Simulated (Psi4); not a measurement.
**A workflow on AlSnSiH7 (SMILES [SiH3][AlH][SnH3])**

Wanted: a structure relaxation (singlet AlSnSiH7, PBE/def2-SVPD), then the energy (doublet [AlSnSiH7]+, UPBE/def2-SVPD), then a structure relaxation (doublet [AlSnSiH7]+, UPBE/def2-SVPD), then a single-point energy (doublet [AlSnSiH7]−, UPBE/def2-SVPD), then a geometry optimisation (doublet [AlSnSiH7]−, UPBE/def2-SVPD) of AlH7SiSn. 

Program for the calculation: Psi4 1.11.

## Step 1: The system as given

AlSnSiH7: 10 atoms, total charge 0, spin state singlet. As SMILES, `[SiH3][AlH][SnH3]`. Geometry: relaxed at PBE0-D4/def2-TZVP. The run starts from this shape.

Bond lengths: Si1–Al2 2.456 Å, Al2–Sn3 2.662 Å, Si1–H4 1.492 Å, Si1–H5 1.489 Å, Si1–H6 1.492 Å, Al2–H7 1.590 Å, Sn3–H8 1.713 Å, Sn3–H9 1.712 Å, Sn3–H10 1.713 Å. Some angles: Si1–Al2–Sn3 119.8°, Si1–Al2–H7 121.6°, Sn3–Al2–H7 118.6°, Al2–Si1–H4 109.8°, Al2–Si1–H5 114.3°, Al2–Si1–H6 109.8°, Al2–Sn3–H8 112.0°, Al2–Sn3–H9 113.4°, Al2–Sn3–H10 111.9°, H4–Si1–H5 107.9°.

## Step 2: A geometry optimisation at PBE/def2-SVPD (density fitting, core potential) (run 1)

Input file input.inp:

```
memory 1600 mb

molecule geom {
  0 1
  Si
  Al 1 R2
  Sn 2 R3 1 A3
  H 1 R4 2 A4 3 D4
  H 1 R5 4 A5 2 D5
  H 1 R6 5 A6 4 D6
  H 2 R7 1 A7 5 D7
  H 3 R8 2 A8 7 D8
  H 3 R9 8 A9 2 D9
  H 3 R10 9 A10 8 D10

  R2 = 2.456124
  R3 = 2.661787
  A3 = 119.78674
  R4 = 1.492115
  A4 = 109.81096
  D4 = -58.23882
  R5 = 1.489471
  A5 = 107.85689
  D5 = 125.13278
  R6 = 1.492031
  A6 = 107.8525
  D6 = -115.14999
  R7 = 1.590474
  A7 = 121.63698
  D7 = 0.40727
  R8 = 1.713213
  A8 = 111.99153
  D8 = 58.68541
  R9 = 1.711788
  A9 = 106.45203
  D9 = -124.47344
  R10 = 1.713315
  A10 = 106.43235
  D10 = 112.95804
  units angstrom
  symmetry c1
}


E, wfn = opt('pbe/def2-SVPD', return_wfn=True)
```

Launch:

```sh
$ psi4 -i input.inp -o input.out -n 1
```

input.out:

```text
[...]
    !!!  WARNING: ECP capability is in beta. Please check occupations closely.  !!!
[...]
  Running in c1 symmetry.
[...]
  Nuclear repulsion =  203.629658423395512
[...]
  Multiplicity = 1
[...]
  Nalpha       = 28
  Nbeta        = 28
[...]
    Number of basis functions: 136
[...]
   @DF-RKS iter   1:  -749.57359292193689   -9.74963e-01   4.80507e-03 DIIS/ADIIS
[...]
   @DF-RKS iter   7:  -749.90672414781000   -2.61480e-12   3.04920e-09 DIIS
[...]
  @DF-RKS Final Energy:  -749.90672414781000
   => Energetics <=
    Nuclear Repulsion Energy =            202.1084022315188520
    One-Electron Energy =               -1521.3898715692207588
    Two-Electron Energy =                 629.1310175641928026
    DFT Exchange-Correlation Energy =     -59.7562723743007851
    Empirical Dispersion Energy =           0.0000000000000000
    VV10 Nonlocal Energy =                  0.0000000000000000
    Total Energy =                       -749.9067241478099959
[...]
  -Total Gradient:
     Atom            X                  Y                   Z
    ------   -----------------  -----------------  -----------------
       1       -0.000065667694     0.000058309038    -0.000035477943
       2        0.000181169361    -0.000056385985     0.000188154266
       3       -0.000063172745     0.000253304517    -0.000172159427
       4       -0.000114512418     0.000025918189    -0.000000759235
       5       -0.000002092501    -0.000161636087    -0.000018973362
       6        0.000121667203     0.000027345357    -0.000034352134
       7       -0.000064537701    -0.000018619960    -0.000025509607
       8       -0.000021583989    -0.000071871935     0.000094631793
       9        0.000000266005    -0.000109760849    -0.000032200678
      10        0.000027338995    -0.000045188005     0.000076272041
[...]
```

The script printed:

```text
Optimizer: Optimization complete!
```

Run time: 64 s. Hardware: 1 thread of Intel Xeon Platinum 8375C at 2.90GHz (Ice Lake), shared host; peak memory 1.1 GiB.

Step by step:

```tsv
step	energy from the first frame kept (eV)	largest force (eV/Å)
0	0.0000	0.2985
1	-0.0178	0.0688
2	-0.0185	0.0152
3	-0.0185	0.0077
4	-0.0185	0.0161
```

After the run. Bond lengths: Si1–Al2 2.468 Å, Al2–Sn3 2.678 Å, Si1–H4 1.509 Å, Si1–H5 1.506 Å, Si1–H6 1.509 Å, Al2–H7 1.604 Å, Sn3–H8 1.734 Å, Sn3–H9 1.732 Å, Sn3–H10 1.734 Å. Some angles: Si1–Al2–Sn3 120.2°, Si1–Al2–H7 121.5°, Sn3–Al2–H7 118.3°, Al2–Si1–H4 110.0°, Al2–Si1–H5 114.6°, Al2–Si1–H6 109.9°, Al2–Sn3–H8 112.1°, Al2–Sn3–H9 114.1°, Al2–Sn3–H10 112.0°, H4–Si1–H5 107.7°.

## Step 3: The doublet cation: a single-point energy at UPBE/def2-SVPD (density fitting, core potential) (run 2)

Input file run.py:

```python
import psi4

psi4.set_memory('1600 MB')
psi4.set_num_threads(1)
psi4.core.set_output_file('output.dat', False)

geom = psi4.geometry("""
1 2
Si
Al 1 2.467894
Sn 2 2.677708 1 120.21711
H 1 1.509051 2 110.00693 3 -58.26777
H 1 1.506106 4 107.7278 2 125.54983
H 1 1.509124 5 107.71229 4 -114.53523
H 2 1.604303 1 121.45905 5 0.54442
H 3 1.734391 2 112.14018 7 58.50326
H 3 1.731984 8 106.21313 2 -125.25582
H 3 1.734481 9 106.18668 8 112.06021
units angstrom
symmetry c1
""")

options = {'basis': 'def2-SVPD', 'reference': 'uks'}
psi4.set_options(options)

e, wfn = psi4.energy("pbe", return_wfn=True)
print(f'pbe energy: {e:.10f} Eh')
for k, v in sorted(psi4.core.scalar_variables().items()):
    print(f'{k:45s} {v:18.10f}')
```

Launch:

```sh
$ python run.py
```

output.dat:

```text
[...]
    !!!  WARNING: ECP capability is in beta. Please check occupations closely.  !!!
[...]
  Running in c1 symmetry.
[...]
  Nuclear repulsion =  202.108388376441411
[...]
  Multiplicity = 2
[...]
  Nalpha       = 28
  Nbeta        = 27
[...]
    Number of basis functions: 136
[...]
   @DF-UKS iter   1:  -749.22794705766614   -5.92554e-01   4.70293e-03 ADIIS/DIIS
[...]
   @DF-UKS iter  12:  -749.58525661787394   -3.38486e-08   4.54134e-07 DIIS
[...]
   @S^2 Observed:                7.529384927E-01
[...]
  @DF-UKS Final Energy:  -749.58525661787394
   => Energetics <=
    Nuclear Repulsion Energy =            202.1083883764414111
    One-Electron Energy =               -1510.4514551116785697
    Two-Electron Energy =                 618.2445022509783712
    DFT Exchange-Correlation Energy =     -59.4866921336150725
    Empirical Dispersion Energy =           0.0000000000000000
    VV10 Nonlocal Energy =                  0.0000000000000000
    Total Energy =                       -749.5852566178739380
[...]
 Multipole Moments:
 ------------------------------------------------------------------------------------
     Multipole            Electronic (a.u.)      Nuclear  (a.u.)        Total (a.u.)
 ------------------------------------------------------------------------------------
 L = 1.  Multiply by 2.5417464519 to convert [e a0] to [Debye]
 Dipole X            :          0.0117540           -0.0088351            0.0029189
 Dipole Y            :        -54.2622246           55.5599797            1.2977552
 Dipole Z            :         65.8803582          -67.1585592           -1.2782011
 Magnitude           :                                                    1.8215309
[...]
```

Standard output:

```text
pbe energy: -749.5852566179 Eh
CURRENT ENERGY                                   -749.5852566179
CURRENT REFERENCE ENERGY                         -749.5852566179
DD SOLVATION ENERGY                                 0.0000000000
DFT FUNCTIONAL TOTAL ENERGY                      -749.5852566179
DFT TOTAL ENERGY                                 -749.5852566179
DFT VV10 ENERGY                                     0.0000000000
DFT XC ENERGY                                     -59.4866921336
GRID ELECTRONS ALPHA                               28.0000014160
GRID ELECTRONS BETA                                26.9999996647
GRID ELECTRONS TOTAL                               55.0000010806
NUCLEAR REPULSION ENERGY                          202.1083883764
ONE-ELECTRON ENERGY                             -1510.4514551117
PCM POLARIZATION ENERGY                             0.0000000000
PE ENERGY                                           0.0000000000
SCF ITERATION ENERGY                             -749.5852566179
SCF ITERATIONS                                     12.0000000000
SCF TOTAL ENERGY                                 -749.5852566179
TWO-ELECTRON ENERGY                               618.2445022510
XC GRID RADIAL POINTS                              75.0000000000
XC GRID SPHERICAL POINTS                          302.0000000000
XC GRID TOTAL POINTS                           218103.0000000000
```

Run time: 19 s. Hardware: 1 thread of Intel Xeon Platinum 8375C at 2.90GHz (Ice Lake), shared host; peak memory 0.99 GiB.

## Step 4: The doublet cation: a structure relaxation at UPBE/def2-SVPD (density fitting, core potential) (run 3)

Input file input.dat:

```
memory 1600 MB

molecule system {
  1 2
  Si    -3.31267100     1.93763068    -1.87465745
  Al     1.16560575     0.70190475    -1.46528041
  Sn     2.67060631    -2.16745161     2.42145726
  H     -4.95816325    -0.38761495    -2.00786046
  H     -3.89513372     3.54308720    -4.15142972
  H     -4.13864572     3.38330707     0.44066712
  H      3.24391709     1.59355124    -3.48437718
  H      4.97363255    -0.69180606     4.22719829
  H      0.26855843    -2.98041368     4.49066579
  H      4.00888579    -4.98753904     1.42176002
  units bohr
  symmetry c1
}

set {
  basis        def2-SVPD
  reference    uks
  geom_maxiter 50
}

optimize("pbe")
```

Launch:

```sh
$ psi4 -n 1 input.dat output.dat
```

output.dat:

```text
[...]
  Running in c1 symmetry.
[...]
  Nuclear repulsion =  202.108395024139355
[...]
  Multiplicity = 2
[...]
  Nalpha       = 28
  Nbeta        = 27
[...]
    Number of basis functions: 136
[...]
   @DF-UKS iter   1:  -749.22822759224641   -6.10875e-01   4.69293e-03 DIIS/ADIIS
[...]
   @DF-UKS iter   6:  -749.60823350390103   -1.18234e-11   8.49410e-09 DIIS
[...]
   @S^2 Observed:                7.524927808E-01
[...]
  @DF-UKS Final Energy:  -749.60823350390103
   => Energetics <=
    Nuclear Repulsion Energy =            202.7443524820702692
    One-Electron Energy =               -1512.0932403369404255
    Two-Electron Energy =                 619.2269409897514834
    DFT Exchange-Correlation Energy =     -59.4862866387823956
    Empirical Dispersion Energy =           0.0000000000000000
    VV10 Nonlocal Energy =                  0.0000000000000000
    Total Energy =                       -749.6082335039010331
[...]
  -Total Gradient:
     Atom            X                  Y                   Z
    ------   -----------------  -----------------  -----------------
       1        0.000007047777     0.000000644052    -0.000000518398
       2       -0.000097211334     0.000049017418    -0.000046957491
       3       -0.000016001359    -0.000029287996     0.000051938909
       4       -0.000007572803     0.000001090973    -0.000009783252
       5       -0.000016134452     0.000002199988     0.000001100179
       6       -0.000007039579     0.000011269503    -0.000004178447
       7        0.000009888328    -0.000017812654     0.000026033709
       8        0.000006391866    -0.000011221745    -0.000008517868
       9       -0.000015968940     0.000009822770    -0.000010025378
      10        0.000010314461     0.000008950746     0.000004391969
[...]
```

On the terminal:

```text
Optimizer: Optimization complete!
```

It took 4.1 min on 1 thread of Intel Xeon Platinum 8375C at 2.90GHz (Ice Lake), shared host; peak memory 1.1 GiB.

The path in brief:

```tsv
step	energy from the first frame kept (eV)	largest force (eV/Å)
0	0.0000	2.1023
1	-0.3708	1.1938
2	-0.5795	0.3057
3	-0.5931	0.2200
4	-0.6124	0.0749
5	-0.6180	0.0814
6	-0.6229	0.0802
7	-0.6245	0.0504
8	-0.6250	0.0163
9	-0.6251	0.0059
10	-0.6252	0.0057
11	-0.6252	0.0048
12	-0.6252	0.0061
```

After the run. Bond lengths: Si1–Al2 2.509 Å, Al2–Sn3 2.914 Å, Si1–H4 1.499 Å, Si1–H5 1.502 Å, Si1–H6 1.499 Å, Al2–H7 1.585 Å, Sn3–H8 1.717 Å, Sn3–H9 1.712 Å, Sn3–H10 1.717 Å. Some angles: Si1–Al2–Sn3 96.0°, Si1–Al2–H7 144.9°, Sn3–Al2–H7 119.0°, Al2–Si1–H4 105.4°, Al2–Si1–H5 105.1°, Al2–Si1–H6 105.4°, Al2–Sn3–H8 98.3°, Al2–Sn3–H9 105.5°, Al2–Sn3–H10 98.3°, H4–Si1–H5 113.7°.

## Step 5: The doublet anion: a single-point energy at UPBE/def2-SVPD (density fitting, core potential) (run 4)

Input file job.in:

```
memory 1600 MB

molecule {
  -1 2
  Si
  Al 1 r2
  Sn 2 r3 1 a3
  H 1 r4 2 a4 3 d4
  H 1 r5 4 a5 2 d5
  H 1 r6 5 a6 4 d6
  H 2 r7 1 a7 5 d7
  H 3 r8 2 a8 7 d8
  H 3 r9 8 a9 2 d9
  H 3 r10 9 a10 8 d10

  r2 = 2.467894
  r3 = 2.677708
  a3 = 120.21711
  r4 = 1.509051
  a4 = 110.00693
  d4 = -58.26777
  r5 = 1.506106
  a5 = 107.7278
  d5 = 125.54983
  r6 = 1.509124
  a6 = 107.71229
  d6 = -114.53523
  r7 = 1.604303
  a7 = 121.45905
  d7 = 0.54442
  r8 = 1.734391
  a8 = 112.14018
  d8 = 58.50326
  r9 = 1.731984
  a9 = 106.21313
  d9 = -125.25582
  r10 = 1.734481
  a10 = 106.18668
  d10 = 112.06021
  units angstrom
  symmetry c1
}

set {
  reference uks
}

e, wfn = energy('pbe/def2-SVPD', return_wfn=True)
print_variables()
```

Launch:

```sh
$ psi4 -i job.in -o job.out -n 1
```

job.out:

```text
[...]
    !!!  WARNING: ECP capability is in beta. Please check occupations closely.  !!!
[...]
  Running in c1 symmetry.
[...]
  Nuclear repulsion =  202.108388376441411
[...]
  Multiplicity = 2
[...]
  Nalpha       = 29
  Nbeta        = 28
[...]
    Number of basis functions: 136
[...]
   @DF-UKS iter   1:  -749.42533454082684   -7.89942e-01   5.58029e-03 DIIS/ADIIS
[...]
   @DF-UKS iter   9:  -749.94808558777981   -2.31070e-07   6.42104e-07 DIIS
[...]
   @S^2 Observed:                7.551321666E-01
[...]
  @DF-UKS Final Energy:  -749.94808558777981
   => Energetics <=
    Nuclear Repulsion Energy =            202.1083883764414111
    One-Electron Energy =               -1530.8669420200376408
    Two-Electron Energy =                 638.7676800943791022
    DFT Exchange-Correlation Energy =     -59.9572120385625951
    Empirical Dispersion Energy =           0.0000000000000000
    VV10 Nonlocal Energy =                  0.0000000000000000
    Total Energy =                       -749.9480855877798149
[...]
 Multipole Moments:
 ------------------------------------------------------------------------------------
     Multipole            Electronic (a.u.)      Nuclear  (a.u.)        Total (a.u.)
 ------------------------------------------------------------------------------------
 L = 1.  Multiply by 2.5417464519 to convert [e a0] to [Debye]
 Dipole X            :          0.0070602           -0.0088351           -0.0017749
 Dipole Y            :        -57.1638378           55.5599797           -1.6038581
 Dipole Z            :         68.2169112          -67.1585592            1.0583519
 Magnitude           :                                                    1.9215808
[...]
```

Run time: 15 s. Hardware: 1 thread of Intel Xeon Platinum 8375C at 2.90GHz (Ice Lake), shared host; peak memory 0.99 GiB.

## Step 6: The doublet anion: a geometry optimisation at UPBE/def2-SVPD (density fitting, core potential) (run 5)

Input file input.inp:

```
memory 1600 MB

molecule system {
  -1 2
  Si    -1.752990     1.025350    -0.992026
  Al     0.616812     0.371432    -0.775393
  Sn     1.413224    -1.146966     1.281380
  H     -2.623747    -0.205117    -1.062514
  H     -2.061216     1.874921    -2.196842
  H     -2.190077     1.790369     0.233191
  H      1.716607     0.843271    -1.843853
  H      2.631933    -0.366088     2.236937
  H      0.142115    -1.577167     2.376358
  H      2.121411    -2.639292     0.752363
  units angstrom
  symmetry c1
}

set {
  basis def2-SVPD
  reference uks
  geom_maxiter 50
}

result, w = optimize("pbe", return_wfn=True)
```

Launch:

```sh
$ psi4 -n 1 input.inp input.out
```

input.out:

```text
[...]
  Running in c1 symmetry.
[...]
  Nuclear repulsion =  202.108394828770969
[...]
  Multiplicity = 2
[...]
  Nalpha       = 29
  Nbeta        = 28
[...]
    Number of basis functions: 136
[...]
   @DF-UKS iter   1:  -749.42608907102249   -8.34040e-01   5.57454e-03 ADIIS/DIIS
[...]
   @DF-UKS iter   7:  -749.95953112533573   -1.81899e-12   5.16704e-09 DIIS
[...]
   @S^2 Observed:                7.529008264E-01
[...]
  @DF-UKS Final Energy:  -749.95953112533573
   => Energetics <=
    Nuclear Repulsion Energy =            202.2729207287598854
    One-Electron Energy =               -1531.1076219930153002
    Two-Electron Energy =                 638.8095608147020812
    DFT Exchange-Correlation Energy =     -59.9343906757822893
    Empirical Dispersion Energy =           0.0000000000000000
    VV10 Nonlocal Energy =                  0.0000000000000000
    Total Energy =                       -749.9595311253357295
[...]
  -Total Gradient:
     Atom            X                  Y                   Z
    ------   -----------------  -----------------  -----------------
       1        0.000041288654     0.000042134332     0.000026091540
       2        0.000016030281    -0.000047053501     0.000000014851
       3        0.000005599097     0.000036240218     0.000037302771
       4        0.000006722603    -0.000003346499    -0.000005279209
       5        0.000008239531    -0.000013716332     0.000020411810
       6       -0.000047266050    -0.000020898636    -0.000032126941
       7       -0.000001900086     0.000019657232     0.000000887986
       8        0.000008484444    -0.000003100796    -0.000008504798
       9       -0.000004714261    -0.000008548668     0.000006191164
      10        0.000040844524    -0.000000601774     0.000002850798
[...]
```

The script printed:

```text
Optimizer: Optimization complete!
```

It took 5.1 min on 1 thread of Intel Xeon Platinum 8375C at 2.90GHz (Ice Lake), shared host; peak memory 1.1 GiB.

Steps, from the record of the run:

```tsv
step	energy from the first frame kept (eV)	largest force (eV/Å)
0	0.0000	1.0868
1	-0.1172	0.5103
2	-0.1535	0.0743
3	-0.1579	0.1181
4	-0.1811	0.6681
5	-0.2451	0.3074
6	-0.2725	0.1706
7	-0.2483	0.4618
8	-0.2825	0.2418
9	-0.2986	0.0741
10	-0.3065	0.0786
11	-0.3102	0.0372
12	-0.3109	0.0313
13	-0.3113	0.0226
14	-0.3114	0.0123
15	-0.3114	0.0033
```

After the run. Bond lengths: Si1–Al2 2.485 Å, Al2–Sn3 2.709 Å, Si1–H4 1.521 Å, Si1–H5 1.525 Å, Si1–H6 1.528 Å, Al2–H7 1.634 Å, Sn3–H8 1.773 Å, Sn3–H9 1.763 Å, Sn3–H10 1.766 Å. Some angles: Si1–Al2–Sn3 110.2°, Si1–Al2–H7 112.8°, Sn3–Al2–H7 110.1°, Al2–Si1–H4 114.1°, Al2–Si1–H5 113.5°, Al2–Si1–H6 119.7°, Al2–Sn3–H8 122.1°, Al2–Sn3–H9 116.3°, Al2–Sn3–H10 115.5°, H4–Si1–H5 102.8°.

## Step 7: Results

| quantity | value |
| --- | --- |
| run 1, PBE/def2-SVPD: total energy at the end | -749.90672 Eh |
| run 1, PBE/def2-SVPD: dipole moment | 0.77 D |
| run 1, PBE/def2-SVPD: HOMO energy | -6.26 eV |
| run 1, PBE/def2-SVPD: LUMO energy | -3.25 eV |
| run 1, PBE/def2-SVPD: HOMO–LUMO gap | 3.01 eV |
| doublet cation, run 2: total energy | -749.58526 Eh |
| doublet cation, run 2: HOMO energy (highest over α and β) | -11.80 eV |
| doublet cation, run 2: LUMO energy (lowest over α and β) | -11.23 eV |
| doublet cation, run 2: ⟨S²⟩ | 0.753 |
| doublet cation, run 3: total energy at the end | -749.60823 Eh |
| doublet cation, run 3: HOMO energy (highest over α and β) | -10.64 eV |
| doublet cation, run 3: LUMO energy (lowest over α and β) | -9.84 eV |
| doublet cation, run 3: ⟨S²⟩ | 0.752 |
| doublet anion, run 4: total energy | -749.94809 Eh |
| doublet anion, run 4: HOMO energy (highest over α and β) | 1.10 eV |
| doublet anion, run 4: LUMO energy (lowest over α and β) | 2.16 eV |
| doublet anion, run 4: ⟨S²⟩ | 0.755 |
| doublet anion, run 5: total energy at the end | -749.95953 Eh |
| doublet anion, run 5: HOMO energy (highest over α and β) | 0.24 eV |
| doublet anion, run 5: LUMO energy (lowest over α and β) | 1.42 eV |
| doublet anion, run 5: ⟨S²⟩ | 0.753 |
| adiabatic electron affinity (to the doublet anion, no zero-point term) | 1.437 eV |
| adiabatic ionisation energy (to the doublet cation, no zero-point term) | 8.122 eV |

In words: The adiabatic electron affinity (to the doublet anion, no zero-point term) is 1.44 eV (139 kJ/mol). The adiabatic ionisation energy (to the doublet cation, no zero-point term) is 8.12 eV (784 kJ/mol). The optimisation (run 1, PBE/def2-SVPD) took 5 steps and changed the energy by -0.019 eV. The optimisation (doublet cation, run 3) took 13 steps and changed the energy by -0.625 eV. The HOMO (doublet anion, run 4) lies at positive energy, 1.10 eV, as semi-local functionals often give for anions; only total energies tell whether the electron is bound. The optimisation (doublet anion, run 5) took 16 steps and changed the energy by -0.311 eV.
